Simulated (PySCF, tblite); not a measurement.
**C7H8GeO2: geometry, infrared bands and NMR shifts**

What infrared bands and NMR shifts should C7H8GeO2 (`C=C=[C](C#CC)[GeH2][C](=O)O`) show?

The runs use tblite 0.8.0 and PySCF 2.14.0, with density-fitted response routines of our own; the level of theory stands in each step. All values are computed, except where a source is named. Atoms are numbered from 0 throughout.

### Step 1. The starting structure

18 atoms, charge 0, multiplicity 1; geometry from: force field or distance geometry start.

Bonds of the start (Å): C0–C1 1.29, C1–C2 1.31, C2–C3 1.43, C3–C4 1.22, C4–C5 1.46, C2–Ge6 1.91, Ge6–C7 1.92, C7–O8 1.25, C7–O9 1.40, C0–H10 1.07, C0–H11 1.09, C5–H12 1.12, C5–H13 1.10, C5–H14 1.11, Ge6–H15 1.54, Ge6–H16 1.55, O9–H17 1.01.

### Step 2. Optimising the geometry with GFN2-xTB

Job settings and geometry (Å):

```
{"job": {"kind": "relax", "xc": "GFN2-xTB", "basis": "xTB"}, "charge": 0, "multiplicity": 1}
C      0.021300     3.207700    -1.235500
C      0.059900     1.944700    -0.961200
C      0.127700     0.665900    -0.665400
C     -0.980500     0.040600    -0.007100
C     -1.900500    -0.506500     0.573000
C     -3.019200    -1.159100     1.248000
Ge     1.677400    -0.345600    -1.128800
C      2.438900    -1.084400     0.476700
O      3.455700    -0.561600     0.990000
O      1.827600    -2.189100     1.080100
H      0.854000     3.691900    -1.708600
H     -0.878200     3.778200    -0.995100
H     -3.519900    -0.428600     1.931000
H     -3.737500    -1.532300     0.498000
H     -2.634800    -2.001400     1.852000
H      2.714700     0.569200    -1.805300
H      1.276300    -1.494200    -2.081500
H      2.208500    -2.588800     1.928300
```

On the command line:

```
$ OMP_NUM_THREADS=1 python probes_run.py task.json out
```

The driver reads the jobs from task.json and runs them one after another.

Standard output:

```text
step      E/eV     max force
  0    -786.29914    4.756
  1    -786.53105    4.294
  2    -786.70423    1.875
  3    -786.75647    2.252
  4    -786.92127    1.536
  5    -787.16847    3.618
  6    -787.35808    1.193
  7    -787.49363    0.985
  8    -787.65044    1.244
  9    -787.73197    1.381
 10    -787.90591    1.394
 11    -788.19139    1.354
 12    -788.34448    0.857
 13    -788.38772    0.815
 14    -788.43137    0.898
 15    -788.47456    0.670
 16    -788.51755    0.428
 17    -788.54897    0.433
 18    -788.57615    0.402
 19    -788.59665    0.333
 20    -788.61464    0.309
 21    -788.62872    0.284
 22    -788.63511    0.254
 23    -788.64237    0.319
 24    -788.64749    0.177
 25    -788.65416    0.131
 26    -788.65813    0.171
 27    -788.66285    0.166
 28    -788.66617    0.126
 29    -788.66909    0.110
 30    -788.67166    0.175
 31    -788.67453    0.219
 32    -788.67735    0.187
 33    -788.67962    0.101
 34    -788.68111    0.093
 35    -788.68230    0.110
 36    -788.68363    0.131
 37    -788.68508    0.117
 38    -788.68636    0.095
 39    -788.68734    0.088
 40    -788.68809    0.083
 41    -788.68869    0.085
 42    -788.68918    0.069
 43    -788.68959    0.049
 44    -788.68997    0.048
 45    -788.69034    0.056
 46    -788.69069    0.066
 47    -788.69101    0.063
 48    -788.69132    0.046
 49    -788.69156    0.031
 50    -788.69170    0.026
 51    -788.69178    0.024
 52    -788.69186    0.021
 53    -788.69193    0.019
 54    -788.69199    0.018
 55    -788.69204    0.020
 56    -788.69210    0.019
 57    -788.69218    0.024
 58    -788.69228    0.025
 59    -788.69236    0.019
 60    -788.69240    0.014
 61    -788.69243    0.014
 62    -788.69246    0.015
 63    -788.69249    0.013
 64    -788.69252    0.015
 65    -788.69253    0.013
 66    -788.69255    0.012
 67    -788.69257    0.014
 68    -788.69260    0.014
 69    -788.69262    0.012
 70    -788.69264    0.012
 71    -788.69267    0.016
 72    -788.69273    0.025
 73    -788.69281    0.025
 74    -788.69286    0.015
 75    -788.69289    0.013
 76    -788.69290    0.011
 77    -788.69292    0.016
 78    -788.69295    0.015
 79    -788.69298    0.012
 80    -788.69300    0.011
 81    -788.69303    0.015
 82    -788.69306    0.022
 83    -788.69309    0.019
 84    -788.69311    0.010
```

The steps of the relaxation: (not every step is listed)

| step | energy from step 0 (eV) | largest force (eV/Å) |
| --- | --- | --- |
| 0 | 0.0000 | 4.7559 |
| 1 | -0.2319 | 4.2938 |
| 2 | -0.4051 | 1.8750 |
| 3 | -0.4573 | 2.2524 |
| 4 | -0.6221 | 1.5361 |
| 5 | -0.8693 | 3.6184 |
| 6 | -1.0589 | 1.1930 |
| 7 | -1.1945 | 0.9847 |
| 8 | -1.3513 | 1.2439 |
| 15 | -2.1754 | 0.6696 |
| 22 | -2.3360 | 0.2539 |
| 29 | -2.3700 | 0.1100 |
| 36 | -2.3845 | 0.1314 |
| 43 | -2.3904 | 0.0487 |
| 50 | -2.3926 | 0.0262 |
| 57 | -2.3930 | 0.0236 |
| 64 | -2.3934 | 0.0153 |
| 71 | -2.3935 | 0.0158 |
| 78 | -2.3938 | 0.0154 |
| 79 | -2.3938 | 0.0121 |
| 80 | -2.3939 | 0.0108 |
| 81 | -2.3939 | 0.0153 |
| 82 | -2.3939 | 0.0217 |
| 83 | -2.3940 | 0.0194 |
| 84 | -2.3940 | 0.0098 |

Close pairs (by a distance rule), those that changed most:

| bond | before (Å) | after (Å) | change (Å) |
| --- | --- | --- | --- |
| C2–Ge6 | 1.908 | 1.975 | +0.068 |
| C7–O9 | 1.399 | 1.333 | -0.067 |
| Ge6–C7 | 1.924 | 1.989 | +0.065 |
| C7–O8 | 1.253 | 1.200 | -0.054 |
| Ge6–H16 | 1.545 | 1.506 | -0.039 |
| O9–H17 | 1.012 | 0.974 | -0.038 |
| Ge6–H15 | 1.540 | 1.503 | -0.036 |
| C5–H12 | 1.118 | 1.090 | -0.028 |

The final coordinates are the input of the step that follows.

### Step 3. Harmonic vibrations with GFN2-xTB

Job settings and geometry (Å):

```
{"job": {"kind": "ir", "xc": "GFN2-xTB", "basis": "xTB"}, "charge": 0, "multiplicity": 1}
C      0.057447     3.267273    -1.242575
C      0.041138     2.009316    -0.941433
C      0.052872     0.732648    -0.664789
C     -0.999334     0.086182     0.023133
C     -1.867759    -0.506708     0.608204
C     -2.932446    -1.186124     1.310351
Ge     1.593978    -0.398710    -1.162221
C      2.458583    -1.085516     0.492261
O      3.411706    -0.624404     1.056006
O      1.795437    -2.154037     0.933273
H      0.465913     4.007598    -0.572749
H     -0.347145     3.633600    -2.173200
H     -3.432579    -0.495039     1.989130
H     -3.661936    -1.570208     0.596992
H     -2.528401    -2.019793     1.884471
H      2.587958     0.397646    -1.961005
H      1.118997    -1.591666    -1.949578
H      2.176813    -2.495741     1.762073
```

Standard output:

```text
mode    cm-1     km/mol
  1      11.5      0.07
  2      15.1      0.73
  3      22.5      2.46
  4      45.5      0.37
  5      70.3      0.56
  6     103.4      0.17
  7     128.9      4.66
  8     193.4      0.32
  9     235.2      3.04
 10     251.3      0.25
 11     293.8      0.81
 12     318.5      1.32
 13     331.4     21.02
 14     362.0      7.31
 15     384.5     11.75
 16     436.9     49.02
 17     473.6     52.69
 18     505.2      5.93
 19     583.1      6.34
 20     619.5     19.87
 21     628.5    221.68
 22     671.0    226.70
 23     699.4     67.68
 24     781.4    197.28
 25     810.6     55.04
 26     864.5     17.75
 27     945.6      2.90
 28    1021.1      9.50
 29    1025.8      6.03
 30    1107.1    214.95
 31    1134.7     26.45
 32    1195.0     42.07
 33    1299.1     10.75
 34    1387.6      0.93
 35    1421.6      1.33
 36    1453.6      4.92
 37    1454.3      4.84
 38    1766.5    431.55
 39    1929.0    240.15
 40    2011.6    511.62
 41    2035.8    222.74
 42    2363.3     34.36
 43    2996.4     22.65
 44    2999.3     22.07
 45    3006.5     36.82
 46    3066.6     15.64
 47    3073.2      9.46
 48    3355.3      9.75
```

The strongest bands and the atoms that carry them (share of the mass-weighted mode):

| cm⁻¹ | km/mol | atoms |
| --- | --- | --- |
| 628 | 221.7 | H15 38 %, C7 20 %, O8 15 %, H17 13 % |
| 671 | 226.7 | H16 39 %, H17 16 %, H15 14 % |
| 781 | 197.3 | H15 49 %, H16 45 % |
| 1107 | 214.9 | O9 46 %, C7 27 %, H17 17 % |
| 1766 | 431.6 | C7 60 %, O8 38 % |
| 1929 | 240.2 | H16 65 %, H15 34 % |
| 2012 | 511.6 | H15 64 %, H16 34 % |
| 2036 | 222.7 | C1 67 %, C0 17 %, C2 15 % |

### Step 4. Nuclear shieldings: PBE0/pcSseg-1

Same as in step 3 but for these lines:

```diff
@@ -1,2 +1,2 @@
-{"job": {"kind": "ir", "xc": "GFN2-xTB", "basis": "xTB"}, "charge": 0, "multiplicity": 1}
+{"job": {"kind": "nmr", "xc": "PBE0", "basis": "pcSseg-1"}, "charge": 0, "multiplicity": 1}
 C      0.057447     3.267273    -1.242575
```

Level: GIAO PBE0/pcSseg-1 NMR shielding, non-relativistic, gas phase.

Standard output:

```text
coarse grid: 73816 points
cycle   1  E = -2497.6674102145  dE =  9.928e-01  |g| = 1.264e+00  |ddm| = 4.623e+00
cycle   2  E = -2497.2605838426  dE =  4.068e-01  |g| = 1.916e+00  |ddm| = 2.014e+00
cycle   3  E = -2497.8426525782  dE = -5.821e-01  |g| = 4.696e-01  |ddm| = 1.480e+00
cycle   4  E = -2497.8809351815  dE = -3.828e-02  |g| = 1.284e-01  |ddm| = 3.494e-01
cycle   5  E = -2497.8833995943  dE = -2.464e-03  |g| = 4.259e-02  |ddm| = 1.046e-01
cycle   6  E = -2497.8837012409  dE = -3.016e-04  |g| = 1.484e-02  |ddm| = 3.831e-02
cycle   7  E = -2497.8837422755  dE = -4.103e-05  |g| = 6.693e-03  |ddm| = 1.724e-02
cycle   8  E = -2497.8837527004  dE = -1.042e-05  |g| = 1.343e-03  |ddm| = 5.856e-03
cycle   9  E = -2497.8837530255  dE = -3.251e-07  |g| = 3.600e-04  |ddm| = 1.406e-03
final grid: 156888 points
cycle  10  E = -2497.8838391376  dE =  1.407e-08  |g| = 5.949e-04  |ddm| = 3.902e-03
cycle  11  E = -2497.8838389321  dE =  2.055e-07  |g| = 1.124e-03  |ddm| = 1.495e-03
cycle  12  E = -2497.8838392179  dE = -2.858e-07  |g| = 1.152e-04  |ddm| = 9.505e-04
cycle  13  E = -2497.8838392204  dE = -2.517e-09  |g| = 2.790e-05  |ddm| = 9.686e-05
cycle  14  E = -2497.8838392206  dE = -1.733e-10  |g| = 3.834e-06  |ddm| = 2.594e-05
converged SCF energy = -2497.8838392206

GIAO shielding tensors (ppm)
atom      isotropic    diamagn.    paramagn.     s11        s22        s33       span
  0 C      112.164     264.107    -151.944     26.677    141.098    168.716    142.039
  1 C      -44.733     258.978    -303.711    -73.186    -63.828      2.814     76.001
  2 C      106.144     270.221    -164.077     34.605    119.820    164.006    129.401
  3 C      109.815     248.395    -138.580     23.726     24.929    280.790    257.064
  4 C       85.806     269.211    -183.405     19.844     22.367    215.207    195.363
  5 C      180.778     254.282     -73.504    173.203    174.207    194.924     21.722
  6 Ge    1485.533    2752.621   -1267.088   1444.217   1465.136   1547.247    103.030
  7 C        5.979     252.759    -246.780   -100.027     43.249     74.715    174.742
  8 O     -165.114     400.879    -565.993   -464.749   -250.512    219.920    684.669
  9 O       98.691     393.094    -294.403    -66.846    131.887    231.032    297.878
 10 H       26.732      31.043      -4.311     24.471     25.043     30.683      6.213
 11 H       26.748      29.220      -2.472     24.476     25.030     30.738      6.262
 12 H       29.515      28.823       0.691     24.328     27.656     36.560     12.233
 13 H       29.484      28.259       1.226     24.321     27.682     36.451     12.130
 14 H       29.503      30.664      -1.161     24.100     28.491     35.917     11.816
 15 H       27.274      28.139      -0.865     21.016     22.254     38.550     17.535
 16 H       26.828      27.969      -1.141     21.437     21.742     37.305     15.868
 17 H       25.102      29.948      -4.846     18.285     23.368     33.653     15.368
```

Wall time 1.7 min (1 thread of Arm Neoverse N1, shared host); peak memory 1.1 GiB.

The references, computed at this level on geometries of the same kind, shield at (ppm): ¹H TMS 31.72, ¹³C TMS 186.9, ¹⁷O H2O 336.1, ⁷³Ge GeMe4 1331. Their shielding less the atom's gives the shift. The references are single molecules in the gas phase, so shifts against H2O, NH3, PH3, H3PO4 or CFCl3 are not on the usual liquid scales and can be off by tens of ppm. Atoms listed in one row are averaged.

| atoms | environment | σ (ppm) | δ (ppm) |
| --- | --- | --- | --- |
| C1 | central carbon of an allene | -44.7 | 231.7 |
| C7 | carbonyl carbon | 6.0 | 180.9 |
| C4 | alkyne carbon | 85.8 | 101.1 |
| C2 | terminal carbon of a cumulated C=C=C unit | 106.1 | 80.8 |
| C3 | alkyne carbon | 109.8 | 77.1 |
| C0 | terminal carbon of a cumulated C=C=C unit | 112.2 | 74.8 |
| C5 | propargylic methyl carbon | 180.8 | 6.1 |
| H17 | hydrogen on an acid hydroxyl oxygen | 25.10 | 6.61 |
| H10, H11 | hydrogen on a terminal carbon of a cumulated C=C=C unit | 26.74 | 4.98 |
| H15, H16 | hydrogen on a germanium bonded to 2 C | 27.05 | 4.67 |
| H12, H13, H14 | hydrogen on a propargylic methyl carbon | 29.50 | 2.22 |
| Ge6 | germanium bonded to 2 C, 2 H | 1486 | -155 |
| O8 | carbonyl oxygen | -165.1 | 501.2 |
| O9 | acid hydroxyl oxygen | 98.7 | 237.4 |

Charges from the same density, by scheme (e):

| atoms | Mulliken | IAO | Hirshfeld | ESP fit |
| --- | --- | --- | --- | --- |
| C0 | -0.16 | -0.37 | -0.11 | -0.57 |
| C1 | 0.02 | 0.07 | 0.02 | 0.16 |
| C2 | -0.78 | -0.28 | -0.09 | 0.06 |
| C3 | 0.27 | -0.07 | -0.08 | -0.41 |
| C4 | -0.29 | -0.04 | -0.04 | 0.26 |
| C5 | -0.19 | -0.43 | -0.10 | -0.57 |
| Ge6 | 0.68 | 0.63 | 0.34 | 0.09 |
| C7 | 0.20 | 0.32 | 0.13 | 0.66 |
| O8 | -0.39 | -0.44 | -0.27 | -0.53 |
| O9 | -0.35 | -0.47 | -0.17 | -0.60 |

Mayer bond orders: C0–C1 2.13, C1–C2 1.80, C2–C3 1.13, C3–C4 2.33, C4–C5 1.24, C2–Ge6 0.82, Ge6–C7 0.73, C7–O8 1.92, C7–O9 1.11.

### Step 5. Results

```
                                                              quantity                                           value
                             strongest single infrared mode (GFN2-xTB)                           2012 cm⁻¹, 512 km/mol
                                          zero-point energy (GFN2-xTB)                                   74.2 kcal/mol
                                ¹³C shifts against TMS (PBE0/pcSseg-1)  231.7, 180.9, 101.1, 80.8, 77.1, 74.8, 6.1 ppm
¹H shifts against TMS (PBE0/pcSseg-1, means over atoms taken as alike)                      6.61, 4.98, 4.67, 2.22 ppm
                             ⁷³Ge shifts against GeMe4 (PBE0/pcSseg-1)                                        -155 ppm
                                ¹⁷O shifts against H2O (PBE0/pcSseg-1)                                501.2, 237.4 ppm
```

What this shows: Relaxing lowered the energy by 2.394 eV in 84 steps; the close pair that moved most is C2–Ge6, from 1.908 to 1.975 Å. All 48 modes are real, so the xTB geometry is a minimum. The strongest single mode, at 2012 cm⁻¹, moves mainly H15 and H16. GFN2-xTB is a fitted tight-binding method: band positions and strengths are rough. Its intensities can rank the bands wrongly. C1 (central carbon of an allene) lies farthest downfield among carbon, at 231.7 ppm; the central sp carbon of an allene is among the most deshielded carbons of hydrocarbons. At PBE0/pcSseg-1: The widest tensor belongs to O8: span 685 ppm, with a paramagnetic part of -566 ppm. Spin-orbit coupling is left out, which matters for shieldings and couplings at and beside the heavy atoms.
